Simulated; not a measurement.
# CrB3: one candidate structure, part 3 of 3

Where does CrB3 go from the start given, TiAl3 (D0_22) type (I4/mmm, No. 139)?

DFT PBE, scalar-relativistic, plane waves, PAW.

## (4) Relaxing cell and atoms

input.yaml reads:

```yaml
crystal:
  lattice:
    - [-1.4477332972, 1.4477332972, 3.3914766635]
    - [1.4477332972, -1.4477332972, 3.3914766635]
    - [1.4477332972, 1.4477332972, -3.3914766635]
  atoms:
    - { symbol: Cr, position: [0.0, 0.0, 0.0] }
    - { symbol: B, position: [0.5, 0.5, 0.0] }
    - { symbol: B, position: [0.25, 0.75, 0.5] }
    - { symbol: B, position: [0.75, 0.25, 0.5] }
basis:
  ecutwfc: 420
kpoints:
  mp_grid: { grid: [22, 22, 22] }
hamiltonian:
  xc: pbe
scf:
  occupations: { method: gaussian, width: 0.1 }
output:
  forces: true
  stress: true
  eigenvalues: true
  write_density: true
  write_potential: true
  elf: true
  volumetric_format: npy
relax:
  adjacent_minimum: "off"
  f_tol: 0.01
  max_steps: 80
  cell: { stress_tol: 0.05 }
```

The run is started by

```console
$ dft run input.yaml --threads 1 --pin off --max-ram 2560MiB --backend cpu --events-out ev --progress --plain --runs-dir out
```

The program printed:

```text
Warning: RAYON_NUM_THREADS=1 ignored (pool sized by the plan → 1); use --threads N
Engine: dft, x86_64-unknown-linux-gnu
Pseudopotentials: kind: paw
Pseudopotential: Cr, paw, valence charge 14, recommended cutoff 420 eV (normal), Cr.paw
Pseudopotential: B, paw, valence charge 3, recommended cutoff 420 eV (normal), B.paw
Functional definition: PBE
  parameter kappa = 0.804
  parameter beta = 0.06672455060314922
  exchange = pbe_x(kappa = kappa, mu = beta*pi^2/3)
  correlation = pbe_c(beta = beta)
Crystal: 4 atoms, lattice volume = 28.433 Å³
Basis set: ecut = 420 eV, 567 PW (Γ), exchange–correlation on 54×54×54 points (8 copies of the dense FFT grid, shifted against one another)
Bands: 16, of which v1, the nominal top of the filled ones, is band 12 counted from 1 (11 counted from 0)
Symmetry: 16 space group operations
Space group: I4/mmm (ITA 139), of the structure as read, at distance tolerance 3.1e-5 Å
k-points: 834 of 10648
Non-local potential: Cr, projectors of the file, l = 0: 3, l = 1: 2, l = 2: 3, l = 3: 1
Non-local potential: B, projectors of the file, l = 0: 2, l = 1: 2, l = 2: 1
PAW form: soft (Blöchl's): semilocal exchange-correlation on the pseudo side does not see the compensation charge
PAW one-centre angular grid: Cr, 590 points (default); XC on 64 Gauss nodes
PAW one-centre angular grid: B, 110 points (default); XC on 64 Gauss nodes
Initial density: superposition of atomic densities (neutral atoms: chi_scale 0, normalization atom), corrected by the library's trained network
Initial wavefunctions: pseudopotential atomic-orbital guess
Functional: x = pbe(κ = 0.804, μ = 0.2195149727645171), c = pbe(β = 0.06672455060314922)
SCF iter   1: F=—  HF=-3844.579910 eV  |F-HF|=—  |Δ(HF+E_count)|=         —  Δρ=3.00e-2  dr2=2.71e-1  ethr=1.77e-3  ⟨swp⟩=4.5  Hψ=57623  notcnv=0
preconditioner: auto → Kerker (q_TF=auto, 2.634 Å⁻¹)  [metal: Δε(μ)=0.002 eV  Ē_g=8.693 eV  σ=0.100 eV  W_gap=0.01  n_scr=10 (ndim 8)  ℏωp=27.0 eV  f_vac=0.000  D(μ)=1.94/eV (n_scr^D=14)]
SCF iter   2: F=—  HF=-3844.551794 eV  |F-HF|=—  |Δ(HF+E_count)|=   2.81e-2  Δρ=1.12e-2  dr2=3.88e-2  ethr=1.18e-3  ⟨swp⟩=2.0  Hψ=23184  notcnv=0  defer=132
SCF iter   3: F=—  HF=-3844.547172 eV  |F-HF|=—  |Δ(HF+E_count)|=   4.62e-3  Δρ=2.29e-3  dr2=1.42e-3  ethr=1.69e-4  ⟨swp⟩=1.5  Hψ=13697  notcnv=0  defer=133
SCF iter   4: F=—  HF=-3844.547067 eV  |F-HF|=—  |Δ(HF+E_count)|=   1.05e-4  Δρ=3.94e-4  dr2=1.92e-5  ethr=6.18e-6  ⟨swp⟩=2.1  Hψ=16173  notcnv=0  defer=133
SCF iter   5: F=—  HF=-3844.547059 eV  |F-HF|=—  |Δ(HF+E_count)|=   7.89e-6  Δρ=5.76e-5  dr2=5.75e-7  ethr=8.35e-8  ⟨swp⟩=2.1  Hψ=21106  notcnv=0  defer=133
SCF iter   6: F=-3844.547059 eV  HF=-3844.547059 eV  |F-HF|=3.45e-8  |Δ(HF+E_count)|=   2.20e-8  Δρ=1.67e-5  dr2=8.12e-8  ethr=4.35e-10  ⟨swp⟩=8.7  Hψ=83453  notcnv=0
SCF 1 converged in 6 iterations: F = -3844.547059 eV  dr2 = 8.12e-8
relax step   1: F+E_penalty+E_count = -3844.54705884 eV  Δ(F+E_penalty+E_count) = +0.000e0 eV  max|allowed force component| = 7.286e-17 eV/Å  Δτ_max = 0.0000 Å  P = -0.204 GPa  Ω = 28.433 Å³  (6 SCF iters, dr2 threshold 1.00e-7 eV, accepted)
Crystal: 4 atoms, lattice volume = 28.422 Å³
Initial density: handed on by an earlier stage of this run
Initial wavefunctions: those handed on with the density
iter 1 solved again at ethr=1.69e-8 eV; its pass at ethr=3.10e-3 eV (dr2=3.90e-6 eV) is discarded
SCF iter   1: F=—  HF=-3844.547087 eV  |F-HF|=—  |Δ(HF+E_count)|=         —  Δρ=1.03e-4  dr2=3.86e-6  ethr=1.69e-8  ⟨swp⟩=1.0  Hψ=65998  notcnv=0
preconditioner: auto → Kerker (q_TF=auto, 2.634 Å⁻¹)  [metal: Δε(μ)=0.002 eV  Ē_g=8.761 eV  σ=0.100 eV  W_gap=0.01  n_scr=10 (ndim 8)  ℏωp=27.0 eV  f_vac=0.000  D(μ)=1.84/eV (n_scr^D=14)]
SCF iter   2: F=—  HF=-3844.547088 eV  |F-HF|=—  |Δ(HF+E_count)|=   6.09e-7  Δρ=3.88e-5  dr2=5.55e-7  ethr=1.68e-8  ⟨swp⟩=1.0  Hψ=13428  notcnv=0
iter 3 did not close the SCF: its close was put off for the readings that it lacked (scf_convergence_deferred on its scf_iter line)
SCF iter   3: F=-3844.547088 eV  HF=-3844.547088 eV  |F-HF|=1.16e-8  |Δ(HF+E_count)|=   6.15e-8  Δρ=8.64e-6  dr2=2.04e-8  ethr=2.41e-9  ⟨swp⟩=1.5  Hψ=14324  notcnv=0
iter 4 did not close the SCF: its close was put off for the readings that it lacked (scf_convergence_deferred on its scf_iter line)
SCF iter   4: F=-3844.547088 eV  HF=-3844.547088 eV  |F-HF|=9.42e-10  |Δ(HF+E_count)|=  7.17e-10  Δρ=2.19e-6  dr2=1.26e-9  ethr=8.87e-11  ⟨swp⟩=2.2  Hψ=17274  notcnv=0
iter 5 did not close the SCF: its close was put off for the readings that it lacked (scf_convergence_deferred on its scf_iter line)
SCF iter   5: F=-3844.547088 eV  HF=-3844.547088 eV  |F-HF|=5.91e-12  |Δ(HF+E_count)|=  1.57e-10  Δρ=3.93e-7  dr2=3.17e-11  ethr=5.49e-12  ⟨swp⟩=1.9  Hψ=16773  notcnv=0
SCF iter   6: F=-3844.547088 eV  HF=-3844.547088 eV  |F-HF|=0.00e0  |Δ(HF+E_count)|=  4.55e-13  Δρ=6.09e-8  dr2=9.17e-13  ethr=1.00e-12  ⟨swp⟩=3.9  Hψ=50974  notcnv=0
SCF 2 converged in 6 iterations: F = -3844.547088 eV  dr2 = 9.17e-13
relax step   2: F+E_penalty+E_count = -3844.54708792 eV  Δ(F+E_penalty+E_count) = -2.908e-5 eV  max|allowed force component| = 3.123e-17 eV/Å  Δτ_max = 0.0000 Å  P = -0.090 GPa  Ω = 28.422 Å³  energy of the carried Pulay correction = +1.888e-5 eV  (6 SCF iters, dr2 threshold 1.19e-7 eV, accepted)
Crystal: 4 atoms, lattice volume = 28.414 Å³
iter 1 solved again at ethr=1.26e-8 eV; its pass at ethr=3.10e-3 eV (dr2=2.90e-6 eV) is discarded
SCF iter   1: F=—  HF=-3844.547104 eV  |F-HF|=—  |Δ(HF+E_count)|=         —  Δρ=8.75e-5  dr2=2.87e-6  ethr=1.26e-8  ⟨swp⟩=1.0  Hψ=65996  notcnv=0
preconditioner: auto → Kerker (q_TF=auto, 2.634 Å⁻¹)  [metal: Δε(μ)=0.002 eV  Ē_g=8.763 eV  σ=0.100 eV  W_gap=0.01  n_scr=10 (ndim 8)  ℏωp=27.0 eV  f_vac=0.000  D(μ)=1.84/eV (n_scr^D=14)]
SCF iter   2: F=—  HF=-3844.547105 eV  |F-HF|=—  |Δ(HF+E_count)|=   7.06e-7  Δρ=3.30e-5  dr2=4.53e-7  ethr=1.25e-8  ⟨swp⟩=1.0  Hψ=13350  notcnv=0
iter 3 did not close the SCF: its close was put off for the readings that it lacked (scf_convergence_deferred on its scf_iter line)
SCF iter   3: F=-3844.547105 eV  HF=-3844.547105 eV  |F-HF|=1.25e-8  |Δ(HF+E_count)|=   6.31e-8  Δρ=6.71e-6  dr2=1.69e-8  ethr=1.97e-9  ⟨swp⟩=1.3  Hψ=13932  notcnv=0
iter 4 did not close the SCF: its close was put off for the readings that it lacked (scf_convergence_deferred on its scf_iter line)
SCF iter   4: F=-3844.547105 eV  HF=-3844.547105 eV  |F-HF|=3.28e-10  |Δ(HF+E_count)|=  9.45e-10  Δρ=1.71e-6  dr2=5.30e-10  ethr=7.33e-11  ⟨swp⟩=2.2  Hψ=16983  notcnv=0
iter 5 did not close the SCF: its close was put off for the readings that it lacked (scf_convergence_deferred on its scf_iter line)
SCF iter   5: F=-3844.547105 eV  HF=-3844.547105 eV  |F-HF|=5.91e-12  |Δ(HF+E_count)|=  9.41e-11  Δρ=2.32e-7  dr2=1.42e-11  ethr=2.30e-12  ⟨swp⟩=2.0  Hψ=17275  notcnv=0
SCF iter   6: F=-3844.547105 eV  HF=-3844.547105 eV  |F-HF|=4.55e-13  |Δ(HF+E_count)|=  9.09e-13  Δρ=4.21e-8  dr2=4.05e-13  ethr=1.00e-12  ⟨swp⟩=3.5  Hψ=50112  notcnv=0
SCF 3 converged in 6 iterations: F = -3844.547105 eV  dr2 = 4.05e-13
relax step   3: F+E_penalty+E_count = -3844.54710512 eV  Δ(F+E_penalty+E_count) = -1.720e-5 eV  max|allowed force component| = 6.245e-17 eV/Å  Δτ_max = 0.0000 Å  P = +0.001 GPa  Ω = 28.414 Å³  energy of the carried Pulay correction = +3.369e-5 eV  (6 SCF iters, accepted)
Initial wavefunctions: pseudopotential atomic-orbital guess (no wavefunctions were taken with the density)
iter 1 solved again at ethr=1.28e-8 eV; its pass at ethr=3.10e-3 eV (dr2=2.94e-6 eV) is discarded
SCF iter   1: F=—  HF=-3844.547075 eV  |F-HF|=—  |Δ(HF+E_count)|=         —  Δρ=1.83e-6  dr2=1.69e-10  ethr=1.28e-8  ⟨swp⟩=3.0  Hψ=95363  notcnv=0
SCF iter   2: F=—  HF=-3844.547075 eV  |F-HF|=—  |Δ(HF+E_count)|=   7.72e-7  Δρ=1.06e-6  dr2=7.88e-11  ethr=1.00e-12  ⟨swp⟩=2.5  Hψ=23712  notcnv=0
iter 3 did not close the SCF: its close was put off for the readings that it lacked (scf_convergence_deferred on its scf_iter line)
SCF iter   3: F=-3844.547075 eV  HF=-3844.547075 eV  |F-HF|=8.64e-12  |Δ(HF+E_count)|=  1.19e-10  Δρ=3.75e-7  dr2=1.26e-11  ethr=1.00e-12  ⟨swp⟩=1.0  Hψ=13344  notcnv=0
iter 4 did not close the SCF: its close was put off for the readings that it lacked (scf_convergence_deferred on its scf_iter line)
SCF iter   4: F=-3844.547075 eV  HF=-3844.547075 eV  |F-HF|=1.36e-12  |Δ(HF+E_count)|=  1.32e-11  Δρ=2.24e-8  dr2=1.26e-13  ethr=1.00e-12  ⟨swp⟩=1.0  Hψ=13344  notcnv=0
iter 5 did not close the SCF: its close was put off for the readings that it lacked (scf_convergence_deferred on its scf_iter line)
SCF iter   5: F=-3844.547075 eV  HF=-3844.547075 eV  |F-HF|=9.09e-13  |Δ(HF+E_count)|=  4.55e-13  Δρ=9.73e-9  dr2=1.39e-14  ethr=1.00e-12  ⟨swp⟩=1.0  Hψ=13344  notcnv=0
iter 6 did not close the SCF: its close was put off for the readings that it lacked (scf_convergence_deferred on its scf_iter line)
SCF iter   6: F=-3844.547075 eV  HF=-3844.547075 eV  |F-HF|=0.00e0  |Δ(HF+E_count)|=    0.00e0  Δρ=1.72e-9  dr2=7.03e-16  ethr=1.00e-12  ⟨swp⟩=1.0  Hψ=13344  notcnv=0
SCF iter   7: F=-3844.547075 eV  HF=-3844.547075 eV  |F-HF|=4.55e-13  |Δ(HF+E_count)|=    0.00e0  Δρ=8.51e-10  dr2=2.04e-16  ethr=1.00e-12  ⟨swp⟩=1.8  Hψ=31837  notcnv=0
SCF 4 converged in 7 iterations: F = -3844.547075 eV  dr2 = 2.04e-16
relax step   4: F+E_penalty+E_count = -3844.54707539 eV  Δ(F+E_penalty+E_count) = +2.973e-5 eV  max|allowed force component| = 7.286e-17 eV/Å  Δτ_max = 0.0000 Å  P = -0.001 GPa  Ω = 28.414 Å³  stress off target by 9.82e-4 GPa  SCF on the basis re-selected at this cell (its energy is not comparable with the rows above)  (7 SCF iters)
basis re-selected at this cell: Δ(F+E_penalty+E_count) = +2.973e-5 eV, ΔP = -0.001 GPa vs the last step (what re-selecting the basis moved, of the pressure what is left beyond the Pulay correction that the steps carried, after the strain that the cell walked since its last selection, with what the two solves' SCF thresholds leave and, on support functions, any second-order correction that the steps lacked; it is no measure of the basis error at this ecutwfc). This SCF's stress stands 9.82e-4 GPa from its target on what of the cell is left free (relax.cell.stress_tol is 5.00e-2 GPa) and its largest allowed force component is 7.29e-17 eV/Å (relax.f_tol is 1.00e-2 eV/Å): within both
SCF converged after 7 iterations
Free energy (F): -3844.547075 eV
Harris-Foulkes:  -3844.547075 eV  (|F-HF|=4.55e-13)
Internal energy: -3844.537885 eV  (E = F + TS)
E sigma→0 (E₀):  -3844.542480 eV
Entropy (-TS):   -0.009190 eV (-2.298 meV/atom)
Fermi energy:    17.127733 eV
--- Per-component energies (eV) ---
  E_band       = -106.160187
  E_kinetic    = 491.911262
  E_local      = -1576.380001  (includes V_loc(G=0)·N_el)
  E_nonlocal   = 113.648077
  E_hartree    = 705.268512
  E_xc         = -238.405950
  E_vxc        = -296.014288  (∫ρ·V_xc dr)
  E_paw        = -1431.955437  (= ΣΔE_a)
  E_vpaw       = -249.862666  (= ΣTr[D̂ρ^β])
  E_aug_tail   = 0.000405  (compensation charges beyond the density's cutoff)
  E_ewald      = -1908.624752
  E_smearing   = -0.009190  (= −TS)
  E_closure    = 0.000000  (closes the sum)
  Σ components = -3844.547075   (vs F -3844.547075, Δ=0.00e0)
--- Forces (eV/Å), atoms counted from 1 ---
  atom   1  Cr     0.00000000     0.00000000     0.00000000
  atom   2  B     -0.00000000    -0.00000000     0.00000000
  atom   3  B      0.00000000    -0.00000000     0.00000000
  atom   4  B      0.00000000    -0.00000000     0.00000000
  max |Σ_I F_I| component: 1.53e-16 eV/Å
--- Stress (GPa, compression-positive) ---
       -0.000982       0.000000      -0.000000
        0.000000      -0.000982       0.000000
        0.000000      -0.000000       0.000226
  P = ⅓ Tr σ = -0.0006 GPa (-0.006 kbar)
--- Band table (eV; the first three rows and the last of 834) ---
  k-point 0: bands = ["-55.0667", "-26.5194", "-26.5194", "-26.3571", "1.0714", "10.4887", "10.9083", "12.4405", "12.6564", "12.6564", "16.3466", "17.8228", "17.8228", "19.9457", "19.9457", "20.3185"]
  k-point 1: bands = ["-55.0661", "-26.5227", "-26.5226", "-26.3564", "1.1376", "10.4197", "10.9582", "12.3829", "12.5509", "12.7278", "15.8379", "17.9028", "18.2474", "19.5816", "19.8814", "20.5786"]
  k-point 2: bands = ["-55.0642", "-26.5323", "-26.5321", "-26.3543", "1.3351", "10.2470", "11.1055", "12.2302", "12.2647", "12.8972", "14.9240", "18.1035", "18.9136", "18.9723", "19.8306", "21.1842"]
  k-point 833: bands = ["-55.0661", "-26.5219", "-26.5219", "-26.3754", "3.3416", "4.4644", "12.3996", "13.3944", "13.3944", "14.7504", "16.1230", "16.1230", "16.4067", "21.3545", "21.3545", "21.6182"]
--- Relaxed structure (3 steps of the walk, 3 accepted, 1 SCFs on fresh bases) ---
  F+E_penalty+E_count = -3844.54707539 eV   max|allowed force component| = 7.286e-17 eV/Å   (the final SCF, on the basis selected at the relaxed cell)
  cell:  # Å, volume = 28.4137 Å³
    - [-1.447451254685579, 1.447451254685579, 3.390472153339142]
    - [1.447451254685579, -1.447451254685579, 3.390472153339142]
    - [1.447451254685579, 1.447451254685579, -3.390472153339142]
  atoms:
    - { symbol: Cr, position: [-1.0100950526731922e-34, 3.2248403371505932e-37, -1.054891991185126e-34] }
    - { symbol: B, position: [0.5, 0.5, -7.662282552341778e-35] }
    - { symbol: B, position: [0.25, 0.75, 0.5] }
    - { symbol: B, position: [0.75, 0.25, 0.5] }
```

Wall time 54 s (1 thread of Intel Xeon 6975P-C (Granite Rapids), shared host); peak memory 0.69 GiB.

Relaxation path:

```csv
step,E - E(step 1) (eV/cell),largest force component (eV/Å),pressure (GPa),volume (Å³)
1,0.0000,0.0000,-0.20,28.43
2,0.0000,0.0000,-0.09,28.42
3,0.0000,0.0000,0.00,28.41
4,0.0000,0.0000,0.00,28.41
```

Step 1 is the start. Step 4 repeats the geometry before it on a plane-wave basis chosen anew for that cell, so its energy need not be comparable with the rows above.

Lengths and angles in the start's conventional setting:

|  | before | after | change |
| --- | --- | --- | --- |
| a (Å) | 2.895 | 2.895 | 0.0 % |
| b (Å) | 2.895 | 2.895 | 0.0 % |
| c (Å) | 6.783 | 6.781 | 0.0 % |
| volume (Å³/atom) | 7.11 | 7.10 | -0.1 % |
| shortest distance (Å) | 2.047 | 2.047 | 0.0 % |
| space group (0.01 Å) | I4/mmm | I4/mmm | same |

The run keeps the 16 symmetry operations of the start, so it could not have lowered the symmetry.

The maps below are laid out on this run's own conventional cell (a, b, c = 2.895, 2.895, 6.781 Å).

Density in a lattice plane of the grid's cell (edges 2.89 and 6.78 Å, at 0.000 of the third edge), which holds Cr and B.

Values in e/Å³, 12 rows by 6 columns:
```
 4.96  1.76  0.42  0.37  0.42  1.76
 0.38  0.42  0.57  0.63  0.57  0.42
 0.25  0.37  0.62  0.27  0.62  0.37
 0.24  0.32  0.52  0.63  0.52  0.32
 0.48  0.51  0.41  0.37  0.41  0.51
 0.25  0.73  0.46  0.32  0.46  0.73
 0.48  0.51  0.41  0.37  0.41  0.51
 0.24  0.32  0.52  0.63  0.52  0.32
 0.25  0.37  0.62  0.27  0.62  0.37
 0.38  0.42  0.57  0.63  0.57  0.42
 4.96  1.76  0.42  0.37  0.42  1.76
22.77  7.38  0.55  0.32  0.55  7.38
```
Columns run along the first of these edges and rows up along the second, over one cell in 6 and 12 even steps from the bottom left corner. Atoms in the plane (fractional): Cr at (0.00, 0.00), B at (0.00, 0.50), B at (0.50, 0.25), B at (0.50, 0.75).

ELF in the same plane.

Values, 12 rows by 6 columns:
```
0.64 0.34 0.23 0.45 0.23 0.34
0.19 0.38 0.63 0.46 0.63 0.38
0.20 0.43 0.32 0.00 0.32 0.43
0.15 0.32 0.54 0.46 0.54 0.32
0.23 0.55 0.54 0.45 0.54 0.55
0.01 0.46 0.59 0.31 0.59 0.46
0.23 0.55 0.54 0.45 0.54 0.55
0.15 0.32 0.54 0.46 0.54 0.32
0.20 0.43 0.32 0.00 0.32 0.43
0.19 0.38 0.63 0.46 0.63 0.38
0.64 0.34 0.23 0.45 0.23 0.34
0.95 0.73 0.13 0.31 0.13 0.73
```
Columns run along the first of these edges and rows up along the second, over one cell in 6 and 12 even steps from the bottom left corner. Atoms in the plane (fractional): Cr at (0.00, 0.00), B at (0.00, 0.50), B at (0.50, 0.25), B at (0.50, 0.75).

Both are smooth fields of the valence electrons: close to the nuclei they are not physical.

Outside the cores ELF peaks at 0.71 on the B–B line, 0.9 Å from B; 0.70 in the shell around B, 0.7 Å from B; 0.67 on the B–Cr line, 0.8 Å from B.

## (5) Changed: mp_grid.grid [11, 11, 11], dispersion d4

input.yaml reads:

```yaml
crystal:
  lattice:
    - [-1.4474512547, 1.4474512547, 3.3904721533]
    - [1.4474512547, -1.4474512547, 3.3904721533]
    - [1.4474512547, 1.4474512547, -3.3904721533]
  atoms:
    - { symbol: Cr, position: [0.0, 0.0, 0.0] }
    - { symbol: B, position: [0.5, 0.5, 0.0] }
    - { symbol: B, position: [0.25, 0.75, 0.5] }
    - { symbol: B, position: [0.75, 0.25, 0.5] }
basis:
  ecutwfc: 420
kpoints:
  mp_grid: { grid: [11, 11, 11] }
hamiltonian:
  xc: pbe
  dispersion: d4
scf:
  occupations: { method: gaussian, width: 0.1 }
output:
  forces: true
  eigenvalues: true
  stress: true
```

The run is started by

```console
$ dft run input.yaml --threads 1 --pin off --max-ram 2560MiB --backend cpu --events-out ev --progress --plain --runs-dir out
```

The program printed, cut to the lines that bear on the results:

```text
Warning: RAYON_NUM_THREADS=1 ignored (pool sized by the plan → 1); use --threads N
[...]
[... 4 set-up lines as earlier in the session ...]
[...]
Crystal: 4 atoms, lattice volume = 28.414 Å³
[...]
  atom   4  B     -0.00000000     0.00000000     0.00000000
[...]
--- Stress (GPa, compression-positive) ---
       -8.255153       0.000000       0.000000
        0.000000      -8.255153       0.000000
        0.000000       0.000000      -8.961143
  P = ⅓ Tr σ = -8.4905 GPa (-84.905 kbar)
--- Band table (eV; the first three rows and the last of 126) ---
  k-point 0: bands = ["-55.0764", "-26.5286", "-26.5286", "-26.3661", "1.0726", "10.4895", "10.9056", "12.4352", "12.6566", "12.6566", "16.3386", "17.8201", "17.8201", "19.9419", "19.9419", "20.3212"]
[...]
```

Run time: 2.4 s. Hardware: 1 thread of Intel Xeon 6975P-C (Granite Rapids), shared host; peak memory 0.39 GiB.

| run | ending | energy change | pressure (GPa) | gap (eV) | force (eV/Å) | cycles | time |
| --- | --- | --- | --- | --- | --- | --- | --- |
| step 4 | converged | 0 | 0.0 | 0.00 | 0.00 | - | 54 s |
| variant | converged | -370.0 meV/atom (offset of the dispersion model) | -8.5 | 0.00 | 0.00 | 6 | 2.4 s |

Changing the k-point mesh and dispersion term moves the energy by -370.0 meV/atom, and the pressure goes from 0.0 to -8.5 GPa.

## (6) Results

What follows sums up all 3 parts. Changes of volume or cell count from the first structure of part 1.

Formation energies count from the elements, computed with the same settings in runs not shown here.

```
                          quantity                                                                      value
               cell (conventional)  a = 2.895 Å, b = 2.895 Å, c = 6.781 Å, α = 90.00°, β = 90.00°, γ = 90.00°
                       space group                                                           I4/mmm (No. 139)
                            volume                                                               7.10 Å³/atom
                   gap on the mesh                                                               none (metal)
formation energy from the elements                                                             +0.238 eV/atom
```

**Reading.** The space group stayed I4/mmm, and from the first guess the volume went from 7.82 to 7.10 Å³/atom. The formation energy of +0.24 eV/atom is positive, so the elements lie lower than this structure; another structure of the compound can lie lower. Some metallic runs here have no spin polarisation while others do, so their energies compare only roughly.
